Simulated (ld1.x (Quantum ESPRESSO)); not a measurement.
**S: an input that ld1.x accepts and what odd changes do to it**

Aim: generate and test a potential, then make single odd or senseless changes to its input and see how the program answers each.

Method: ld1.x (Quantum ESPRESSO) 7.5, LDA (PZ), non-relativistic.

11 further runs of the same task are left out: 7 that didn't finish, 4 set aside as unsound or not needed.

## 1. Settings

Typed settings, in words:

* element: sulfur (S, Z = 16)
* type: norm-conserving Troullier–Martins (Kleinman–Bylander form)
* frozen core: [Ne]
* valence charge: 6
* reference configuration: 3s2 3p4
* partial waves: 3p (bound): rc 1.10 bohr; 3d channel at -0.05 Ry: rc 1.20 bohr; 3s (bound): rc 1.45 bohr
* local potential: the s channel
* core correction: a·sin(br)/r model core, default radius (core density twice the valence density)

An earlier all-electron run gives the scale for the radii.

All-electron outer shells of the reference configuration (LDA (PZ), non-relativistic, ld1.x):

```csv
shell,level (eV),outermost node (bohr),outermost maximum (bohr)
2s,-209.52,0.13,0.39
2p,-156.50,–,0.33
3s,-17.17,0.60,1.40
3p,-7.12,0.58,1.59
```

## 2. The unchanged input

S.in reads:

```
 &input
   title='S', zed=16., rel=0, dft='PZ', iswitch=3,
   config='[Ne] 3s2 3p4 3d-2',
   nld=3, rlderiv=1.60, eminld=-3.0, emaxld=5.0, deld=0.02
 /
 &inputp
   pseudotype=2, tm=.true., lloc=0,
   nlcc=.true.,
   file_pseudopw='S.UPF', file_wfcaegen='ae.wfc', file_wfcncgen='nc.wfc', file_beta='beta', file_chi='chi'
 /
3
3P  2  1   4.00   0.00  1.10  1.10  0.0
3D  3  2  -2.00  -0.05  1.20  1.20  0.0
3S  1  0   2.00   0.00  1.45  1.45  0.0
 &test
   configts(1)='3s2 3p4'
 /
```

Launch:

```console
$ ld1.x < S.in > S.out
```

What the program wrote to S.out (without the banner and most projector matrices):

```text
     Program LD1 v.7.5
     --------------------------- All-electron run ----------------------------

     S

     atomic number is 16.00
     dft =PZ   lsd =0 sic =0 latt =0  beta=0.20 tr2=1.0E-14
     Exchange-correlation= PZ
                           (   1   1   0   0   0   0   0)
     mesh =1151 r(mesh) =  99.72449 a.u. xmin = -7.00 dx = 0.01250
     1 Ry =  13.60569312 eV

     n l     nl                  e(Ry)          e(Ha)          e(eV)
     1 0     1S 1( 2.00)      -175.5813       -87.7907     -2388.9053
     2 0     2S 1( 2.00)       -15.3997        -7.6999      -209.5242
     2 1     2P 1( 6.00)       -11.5025        -5.7512      -156.4991
     3 0     3S 1( 2.00)        -1.2619        -0.6310       -17.1691
     3 1     3P 1( 4.00)        -0.5236        -0.2618        -7.1244

     final scf error:  9.7E-15 reached in  26 iterations

     Etot =    -793.418610 Ry,    -396.709305 Ha,  -10795.010119 eV

     Ekin =     791.753370 Ry,     395.876685 Ha,   10772.353382 eV
     Encl =   -1890.262035 Ry,    -945.131017 Ha,  -25718.325166 eV
     Eh   =     353.357456 Ry,     176.678728 Ha,    4807.673113 eV
     Exc  =     -48.267401 Ry,     -24.133701 Ha,    -656.711450 eV

     normalization and overlap integrals

     s(1S/1S) =  1.000000  <r> =   0.0976  <r2> =    0.0128  r(max) =   0.0641
     s(2S/2S) =  1.000000  <r> =   0.4831  <r2> =    0.2778  r(max) =   0.3926
     s(2P/2P) =  1.000000  <r> =   0.4441  <r2> =    0.2467  r(max) =   0.3254
     s(3S/3S) =  1.000000  <r> =   1.6999  <r2> =    3.3708  r(max) =   1.4048
     s(3P/3P) =  1.000000  <r> =   2.0724  <r2> =    5.1835  r(max) =   1.5919

     ------------------------ End of All-electron run ------------------------

     --------------------- Generating NC pseudopotential ---------------------

      Generating local pot.: lloc=0, matching radius rcloc =   1.4500

      Computing core charge for nlcc:

       r > 0.88 : true rho core
       r < 0.88 : rho core = a sin(br)/r    a=   5.61  b=   3.05

      Integrated core pseudo-charge :   2.09

      Wfc   3P  rcut= 1.108  Using Troullier-Martins method

      Wfc   3D  rcut= 1.194  Using Troullier-Martins method

     ------------------- End of pseudopotential generation -------------------

     [... the all-electron block is printed once more ...]


     Computing logarithmic derivative in   1.60188
     Computing logarithmic derivative in   1.60188
     Computing the partial wave expansion
       no projector for channel:   0
     R is outside the sphere for l=    1 j= 0.00
     R is outside the sphere for l=    2 j= 0.00

     ---------------------- Testing the pseudopotential ----------------------

     S

     atomic number is 16.00   valence charge is  6.00
     dft =PZ   lsd =0 sic =0 latt =0  beta=0.20 tr2=1.0E-14
     mesh =1151 r(mesh) =  99.72449 xmin = -7.00 dx = 0.01250

     n l     nl             e AE (Ry)        e PS (Ry)    De AE-PS (Ry)
     1 0     3S   1( 2.00)       -1.26190       -1.26190       -0.00000
     2 1     3P   1( 4.00)       -0.52363       -0.52363       -0.00000

     eps = 4.5E-15  iter = 11

     Etot =    -793.418610 Ry,    -396.709305 Ha,  -10795.010119 eV
     Etotps =   -23.030494 Ry,     -11.515247 Ha,    -313.345834 eV

     Ekin =       7.552744 Ry,       3.776372 Ha,     102.760323 eV
     Encl =     -38.688494 Ry,     -19.344247 Ha,    -526.383781 eV
     Ehrt =      16.758153 Ry,       8.379076 Ha,     228.006281 eV
     Ecxc =      -7.318608 Ry,      -3.659304 Ha,     -99.574733 eV
     (Ecc =      -2.746151 Ry,      -1.373075 Ha,     -37.363286 eV)
     Epseu=      -1.334289 Ry,      -0.667144 Ha,     -18.153922 eV

     ---------------------- End of pseudopotential test ----------------------
```

Run time: 1.3 s. Hardware: 1 thread, shared host. This counts the later configuration tests of the new file too.

All-electron and pseudo partial waves u(r) = r·R(r), from the program's wave files:

```
r (bohr)    3p AE   3p PS
   0.072  -0.1044  0.0101
   0.145  -0.2453  0.0390
   0.217  -0.3222  0.0804
   0.290  -0.3304  0.1279
   0.362  -0.2856  0.1727
   0.435  -0.2056  0.2110
   0.507  -0.1077  0.2409
   0.580  -0.0003  0.2659
   0.652   0.1058  0.2904
   0.725   0.2085  0.3203
   0.798   0.3033  0.3595
   0.870   0.3872  0.4087
   0.942   0.4609  0.4660
   1.015   0.5252  0.5255
   1.088   0.5790  0.5790
   1.160   0.6226  0.6226
   1.232   0.6574  0.6574
   1.305   0.6845  0.6845
   1.378   0.7042  0.7042
   1.450   0.7172  0.7172
   1.522   0.7245  0.7245
   1.595   0.7270  0.7270
   1.668   0.7252  0.7252
   1.740   0.7198  0.7198
   1.812   0.7115  0.7115
   1.885   0.7004  0.7004
```

## 3. Testing the new file in other configurations

S.test.in reads:

```
 &input
   title='S', zed=16., rel=0, dft='PZ', iswitch=2,
   config='[Ne] 3s2 3p4 3d-2'
 /
 &test
   file_pseudo='S.UPF', nconf=10,
   configts(1)='3s2 3p4',
   configts(2)='3s2 3p3',
   configts(3)='3s2 3p2',
   configts(4)='3s2 3p1',
   configts(5)='3s2 3p4.3',
   configts(6)='3s1 3p5',
   configts(7)='3s2 3p3.5',
   configts(8)='3s1 3p4',
   configts(9)='3s2 3p4', lsdts(9)=1,
   configts(10)='3s2 3p3', lsdts(10)=1
 /
```

Launch:

```console
$ ld1.x < S.test.in > S.test.out
```

S.test.out, the pseudopotential blocks:

```text
     ---------------------- Testing the pseudopotential ----------------------

     S

     atomic number is 16.00   valence charge is  6.00
     dft =PZ   lsd =0 sic =0 latt =0  beta=0.20 tr2=1.0E-14
     mesh =1151 r(mesh) =  99.72449 xmin = -7.00 dx = 0.01250

     n l     nl             e AE (Ry)        e PS (Ry)    De AE-PS (Ry)
     1 0     3S   1( 2.00)       -1.26190       -1.26190       -0.00000
     2 1     3P   1( 4.00)       -0.52363       -0.52363       -0.00000

     eps = 3.1E-15  iter = 11

     Etot =    -793.418610 Ry,    -396.709305 Ha,  -10795.010119 eV
     Etotps =   -23.030494 Ry,     -11.515247 Ha,    -313.345834 eV

     Ekin =       7.552744 Ry,       3.776372 Ha,     102.760322 eV
     Encl =     -38.688494 Ry,     -19.344247 Ha,    -526.383781 eV
     Ehrt =      16.758153 Ry,       8.379076 Ha,     228.006281 eV
     Ecxc =      -7.318608 Ry,      -3.659304 Ha,     -99.574733 eV
     (Ecc =      -2.746151 Ry,      -1.373075 Ha,     -37.363286 eV)
     Epseu=      -1.334289 Ry,      -0.667144 Ha,     -18.153922 eV

     ---------------------- End of pseudopotential test ----------------------

     ---------------------- Testing the pseudopotential ----------------------

     S

     atomic number is 16.00   valence charge is  6.00
     dft =PZ   lsd =0 sic =0 latt =0  beta=0.20 tr2=1.0E-14
     mesh =1151 r(mesh) =  99.72449 xmin = -7.00 dx = 0.01250

     n l     nl             e AE (Ry)        e PS (Ry)    De AE-PS (Ry)
     1 0     3S   1( 2.00)       -2.02178       -2.02074       -0.00104
     2 1     3P   1( 3.00)       -1.24183       -1.24106       -0.00077

     eps = 4.3E-15  iter =  6

     Etot =    -792.545720 Ry,    -396.272860 Ha,  -10783.133859 eV
     Etotps =   -22.157924 Ry,     -11.078962 Ha,    -301.473909 eV
     dEtot_ae =       0.872889 Ry
     dEtot_ps =       0.872570 Ry,   Delta E=       0.000319 Ry

     Ekin =       6.899248 Ry,       3.449624 Ha,      93.869049 eV
     Encl =     -33.704979 Ry,     -16.852489 Ha,    -458.579599 eV
     Ehrt =      12.554394 Ry,       6.277197 Ha,     170.811238 eV
     Ecxc =      -6.690709 Ry,      -3.345354 Ha,     -91.031732 eV
     (Ecc =      -2.746151 Ry,      -1.373075 Ha,     -37.363286 eV)
     Epseu=      -1.215878 Ry,      -0.607939 Ha,     -16.542865 eV

     ---------------------- End of pseudopotential test ----------------------

     ---------------------- Testing the pseudopotential ----------------------

     S

     atomic number is 16.00   valence charge is  6.00
     dft =PZ   lsd =0 sic =0 latt =0  beta=0.20 tr2=1.0E-14
     mesh =1151 r(mesh) =  99.72449 xmin = -7.00 dx = 0.01250

     n l     nl             e AE (Ry)        e PS (Ry)    De AE-PS (Ry)
     1 0     3S   1( 2.00)       -2.88541       -2.88229       -0.00312
     2 1     3P   1( 2.00)       -2.06422       -2.06184       -0.00238

     eps = 1.7E-15  iter =  9

     Etot =    -790.900413 Ry,    -395.450206 Ha,  -10760.748309 eV
     Etotps =   -20.514123 Ry,     -10.257062 Ha,    -279.108866 eV
     dEtot_ae =       2.518197 Ry
     dEtot_ps =       2.516371 Ry,   Delta E=       0.001826 Ry

     Ekin =       5.821407 Ry,       2.910704 Ha,      79.204281 eV
     Encl =     -27.968955 Ry,     -13.984478 Ha,    -380.537019 eV
     Ehrt =       8.581618 Ry,       4.290809 Ha,     116.758859 eV
     Ecxc =      -5.965054 Ry,      -2.982527 Ha,     -81.158700 eV
     (Ecc =      -2.746151 Ry,      -1.373075 Ha,     -37.363286 eV)
     Epseu=      -0.983139 Ry,      -0.491569 Ha,     -13.376287 eV

     ---------------------- End of pseudopotential test ----------------------

     ---------------------- Testing the pseudopotential ----------------------

     S

     atomic number is 16.00   valence charge is  6.00
     dft =PZ   lsd =0 sic =0 latt =0  beta=0.20 tr2=1.0E-14
     mesh =1151 r(mesh) =  99.72449 xmin = -7.00 dx = 0.01250

     n l     nl             e AE (Ry)        e PS (Ry)    De AE-PS (Ry)
     1 0     3S   1( 2.00)       -3.83099       -3.82507       -0.00592  !
     2 1     3P   1( 1.00)       -2.97086       -2.96648       -0.00438

     eps = 6.8E-16  iter =  7

     Etot =    -788.389243 Ry,    -394.194621 Ha,  -10726.582096 eV
     Etotps =   -18.006346 Ry,      -9.003173 Ha,    -244.988814 eV
     dEtot_ae =       5.029367 Ry
     dEtot_ps =       5.024148 Ry,   Delta E=       0.005219 Ry

     Ekin =       4.299705 Ry,       2.149852 Ha,      58.500461 eV
     Encl =     -21.666275 Ry,     -10.833138 Ha,    -294.784695 eV
     Ehrt =       5.134394 Ry,       2.567197 Ha,      69.856992 eV
     Ecxc =      -5.177206 Ry,      -2.588603 Ha,     -70.439474 eV
     (Ecc =      -2.746151 Ry,      -1.373075 Ha,     -37.363286 eV)
     Epseu=      -0.596963 Ry,      -0.298482 Ha,      -8.122097 eV

     ---------------------- End of pseudopotential test ----------------------

     ---------------------- Testing the pseudopotential ----------------------

     S

     atomic number is 16.00   valence charge is  6.00
     dft =PZ   lsd =0 sic =0 latt =0  beta=0.20 tr2=1.0E-14
     mesh =1151 r(mesh) =  99.72449 xmin = -7.00 dx = 0.01250

     n l     nl             e AE (Ry)        e PS (Ry)    De AE-PS (Ry)
     1 0     3S   1( 2.00)       -1.05980       -1.05993        0.00013
     2 1     3P   1( 4.30)       -0.33352       -0.33360        0.00008

     eps = 4.7E-15  iter =  8

     Etot =    -793.546842 Ry,    -396.773421 Ha,  -10796.754806 eV
     Etotps =   -23.158742 Ry,     -11.579371 Ha,    -315.090738 eV
     dEtot_ae =      -0.128232 Ry
     dEtot_ps =      -0.128248 Ry,   Delta E=       0.000016 Ry

     Ekin =       7.667579 Ry,       3.833790 Ha,     104.322731 eV
     Encl =     -39.993304 Ry,     -19.996652 Ha,    -544.136621 eV
     Ehrt =      17.998925 Ry,       8.999463 Ha,     244.887851 eV
     Ecxc =      -7.480012 Ry,      -3.740006 Ha,    -101.770743 eV
     (Ecc =      -2.746151 Ry,      -1.373075 Ha,     -37.363286 eV)
     Epseu=      -1.351931 Ry,      -0.675965 Ha,     -18.393956 eV

     ---------------------- End of pseudopotential test ----------------------

     ---------------------- Testing the pseudopotential ----------------------

     S

     atomic number is 16.00   valence charge is  6.00
     dft =PZ   lsd =0 sic =0 latt =0  beta=0.20 tr2=1.0E-14
     mesh =1151 r(mesh) =  99.72449 xmin = -7.00 dx = 0.01250

     n l     nl             e AE (Ry)        e PS (Ry)    De AE-PS (Ry)
     1 0     3S   1( 1.00)       -1.31052       -1.30992       -0.00060
     2 1     3P   1( 5.00)       -0.56284       -0.56263       -0.00021

     eps = 9.8E-17  iter =  8

     Etot =    -792.675560 Ry,    -396.337780 Ha,  -10784.900413 eV
     Etotps =   -22.287638 Ry,     -11.143819 Ha,    -303.238768 eV
     dEtot_ae =       0.743050 Ry
     dEtot_ps =       0.742856 Ry,   Delta E=       0.000194 Ry

     Ekin =       8.426828 Ry,       4.213414 Ha,     114.652842 eV
     Encl =     -38.207567 Ry,     -19.103783 Ha,    -519.840426 eV
     Ehrt =      16.495158 Ry,       8.247579 Ha,     224.428063 eV
     Ecxc =      -7.249290 Ry,      -3.624645 Ha,     -98.631616 eV
     (Ecc =      -2.746151 Ry,      -1.373075 Ha,     -37.363286 eV)
     Epseu=      -1.752769 Ry,      -0.876384 Ha,     -23.847631 eV

     ---------------------- End of pseudopotential test ----------------------

     ---------------------- Testing the pseudopotential ----------------------

     S

     atomic number is 16.00   valence charge is  6.00
     dft =PZ   lsd =0 sic =0 latt =0  beta=0.20 tr2=1.0E-14
     mesh =1151 r(mesh) =  99.72449 xmin = -7.00 dx = 0.01250

     n l     nl             e AE (Ry)        e PS (Ry)    De AE-PS (Ry)
     1 0     3S   1( 2.00)       -1.62696       -1.62657       -0.00039
     2 1     3P   1( 3.50)       -0.86798       -0.86770       -0.00028

     eps = 8.8E-15  iter =  7

     Etot =    -793.072032 Ry,    -396.536016 Ha,  -10790.294697 eV
     Etotps =   -22.683984 Ry,     -11.341992 Ha,    -308.631319 eV
     dEtot_ae =       0.346577 Ry
     dEtot_ps =       0.346510 Ry,   Delta E=       0.000067 Ry

     Ekin =       7.278259 Ry,       3.639129 Ha,      99.025756 eV
     Encl =     -36.306217 Ry,     -18.153108 Ha,    -493.971241 eV
     Ehrt =      14.651113 Ry,       7.325557 Ha,     199.338552 eV
     Ecxc =      -7.019723 Ry,      -3.509862 Ha,     -95.508202 eV
     (Ecc =      -2.746151 Ry,      -1.373075 Ha,     -37.363286 eV)
     Epseu=      -1.287416 Ry,      -0.643708 Ha,     -17.516184 eV

     ---------------------- End of pseudopotential test ----------------------

     ---------------------- Testing the pseudopotential ----------------------

     S

     atomic number is 16.00   valence charge is  6.00
     dft =PZ   lsd =0 sic =0 latt =0  beta=0.20 tr2=1.0E-14
     mesh =1151 r(mesh) =  99.72449 xmin = -7.00 dx = 0.01250

     n l     nl             e AE (Ry)        e PS (Ry)    De AE-PS (Ry)
     1 0     3S   1( 1.00)       -2.06920       -2.06732       -0.00188
     2 1     3P   1( 4.00)       -1.28251       -1.28135       -0.00116

     eps = 2.3E-15  iter = 13

     Etot =    -791.762367 Ry,    -395.881183 Ha,  -10772.475787 eV
     Etotps =   -21.375059 Ry,     -10.687529 Ha,    -290.822492 eV
     dEtot_ae =       1.656243 Ry
     dEtot_ps =       1.655435 Ry,   Delta E=       0.000808 Ry

     Ekin =       7.840656 Ry,       3.920328 Ha,     106.677554 eV
     Encl =     -33.241686 Ry,     -16.620843 Ha,    -452.276185 eV
     Ehrt =      12.328420 Ry,       6.164210 Ha,     167.736697 eV
     Ecxc =      -6.622736 Ry,      -3.311368 Ha,     -90.106907 eV
     (Ecc =      -2.746151 Ry,      -1.373075 Ha,     -37.363286 eV)
     Epseu=      -1.679712 Ry,      -0.839856 Ha,     -22.853651 eV

     ---------------------- End of pseudopotential test ----------------------

     ---------------------- Testing the pseudopotential ----------------------

     S

     atomic number is 16.00   valence charge is  6.00
     dft =PZ   lsd =1 sic =0 latt =0  beta=0.20 tr2=1.0E-14
     mesh =1151 r(mesh) =  99.72449 xmin = -7.00 dx = 0.01250

     n l     nl             e AE (Ry)        e PS (Ry)    De AE-PS (Ry)
     1 0     3S   1( 1.00)       -1.30912       -1.30981        0.00069
     2 1     3P   1( 3.00)       -0.56574       -0.56598        0.00024
     1 0     3S   2( 1.00)       -1.19083       -1.19009       -0.00074
     2 1     3P   2( 1.00)       -0.46123       -0.46095       -0.00028

     eps = 6.5E-15  iter = 15

     Etot =    -793.470504 Ry,    -396.735252 Ha,  -10795.716176 eV
     Etotps =   -23.082653 Ry,     -11.541326 Ha,    -314.055489 eV
     dEtot_ae =      -0.051894 Ry
     dEtot_ps =      -0.052159 Ry,   Delta E=       0.000264 Ry

     Ekin =       7.585128 Ry,       3.792564 Ha,     103.200919 eV
     Encl =     -38.744022 Ry,     -19.372011 Ha,    -527.139270 eV
     Ehrt =      16.796735 Ry,       8.398368 Ha,     228.531223 eV
     Ecxc =      -7.382128 Ry,      -3.691064 Ha,    -100.438974 eV
     (Ecc =      -2.746151 Ry,      -1.373075 Ha,     -37.363286 eV)
     Epseu=      -1.338365 Ry,      -0.669183 Ha,     -18.209387 eV

     ---------------------- End of pseudopotential test ----------------------

     ---------------------- Testing the pseudopotential ----------------------

     S

     atomic number is 16.00   valence charge is  6.00
     dft =PZ   lsd =1 sic =0 latt =0  beta=0.20 tr2=1.0E-14
     mesh =1151 r(mesh) =  99.72449 xmin = -7.00 dx = 0.01250

     n l     nl             e AE (Ry)        e PS (Ry)    De AE-PS (Ry)
     1 0     3S   1( 1.00)       -2.09691       -2.09714        0.00022
     2 1     3P   1( 3.00)       -1.31147       -1.31116       -0.00031
     1 0     3S   2( 1.00)       -1.88133       -1.87925       -0.00208
     2 1     3P   2( 0.00)       -1.11243       -1.11141       -0.00102

     eps = 1.1E-15  iter = 11

     Etot =    -792.690100 Ry,    -396.345050 Ha,  -10785.098248 eV
     Etotps =   -22.302875 Ry,     -11.151438 Ha,    -303.446073 eV
     dEtot_ae =       0.728509 Ry
     dEtot_ps =       0.727619 Ry,   Delta E=       0.000890 Ry

     Ekin =       6.977975 Ry,       3.488988 Ha,      94.940190 eV
     Encl =     -33.825357 Ry,     -16.912679 Ha,    -460.217433 eV
     Ehrt =      12.626831 Ry,       6.313415 Ha,     171.796784 eV
     Ecxc =      -6.859249 Ry,      -3.429624 Ha,     -93.324835 eV
     (Ecc =      -2.746151 Ry,      -1.373075 Ha,     -37.363286 eV)
     Epseu=      -1.223075 Ry,      -0.611537 Ha,     -16.640780 eV

     ---------------------- End of pseudopotential test ----------------------
```

Energies count from the reference configuration 3s2 3p4; the error is all-electron less pseudo. Spin-polarised rows fill open shells by Hund's rule and count from the unpolarised reference.

| valence configuration | charge | ΔE all-electron (eV) | error AE − PS (meV) |
| --- | --- | --- | --- |
| 3s2 3p3 | +1 | 11.876 | +4.3 |
| 3s2 3p2 | +2 | 34.262 | +25 |
| 3s2 3p1 | +3 | 68.428 | +71 |
| 3s2 3p4.3 | -0.3 | -1.745 | +0.2 |
| 3s1 3p5 | 0 | 10.110 | +2.6 |
| 3s2 3p3.5 | +0.5 | 4.715 | +0.9 |
| 3s1 3p4 | +1 | 22.534 | +11 |
| 3s2 3p4 (spin-polarised) | 0 | -0.706 | +3.6 |
| 3s2 3p3 (spin-polarised) | +1 | 9.912 | +12 |

## 4. Does it scatter like the atom?

Taken from the files of the generation run. The phase is arctan(r·u′/u) with u = r·R, unwrapped, with energies in Ry. A pole is an energy at which the radial function vanishes at the test radius. The pseudo phase is shifted by a multiple of π to meet the all-electron one at the reference energy. Levels narrower than the energy grid can be missing from the poles. The last column is the largest difference on the grid between −1 and +1 Ry.

| channel | radius (bohr) | reference (Ry) | poles AE | poles PS | window around the reference with phases within 0.05 rad (Ry) | largest difference near zero (rad) |
| --- | --- | --- | --- | --- | --- | --- |
| s | 1.60 | -1.26 | 3.26 | 2.99 | the whole range | 0.007 |
| p | 1.60 | -0.52 | 4.33 | 3.85 | the whole range | 0.009 |
| d | 1.60 | -0.05 | 4.87 | none | the whole range | 0.002 |

Phases (rad) along the scan:

```
E (Ry)    p AE    p PS    d AE    d PS
 -3.00   1.080   1.075   1.222   1.222
 -2.52   1.007   1.003   1.194   1.194
 -2.04   0.903   0.899   1.159   1.159
 -1.56   0.744   0.741   1.113   1.114
 -1.08   0.488   0.487   1.052   1.053
 -0.60   0.088   0.088   0.965   0.965
 -0.12  -0.401  -0.403   0.833   0.833
  0.36  -0.801  -0.807   0.616   0.616
  0.84  -1.057  -1.066   0.247   0.249
  1.32  -1.217  -1.229  -0.283  -0.276
  1.80  -1.323  -1.337  -0.765  -0.755
  2.28  -1.397  -1.414  -1.070  -1.059
  2.76  -1.453  -1.473  -1.251  -1.240
  3.24  -1.497  -1.520  -1.366  -1.355
  3.72  -1.532  -1.560  -1.446  -1.434
  4.20  -1.563  -1.597  -1.506  -1.492
  4.68  -1.590  -1.630  -1.554  -1.538
```

(Continued in part 2 of 2.)
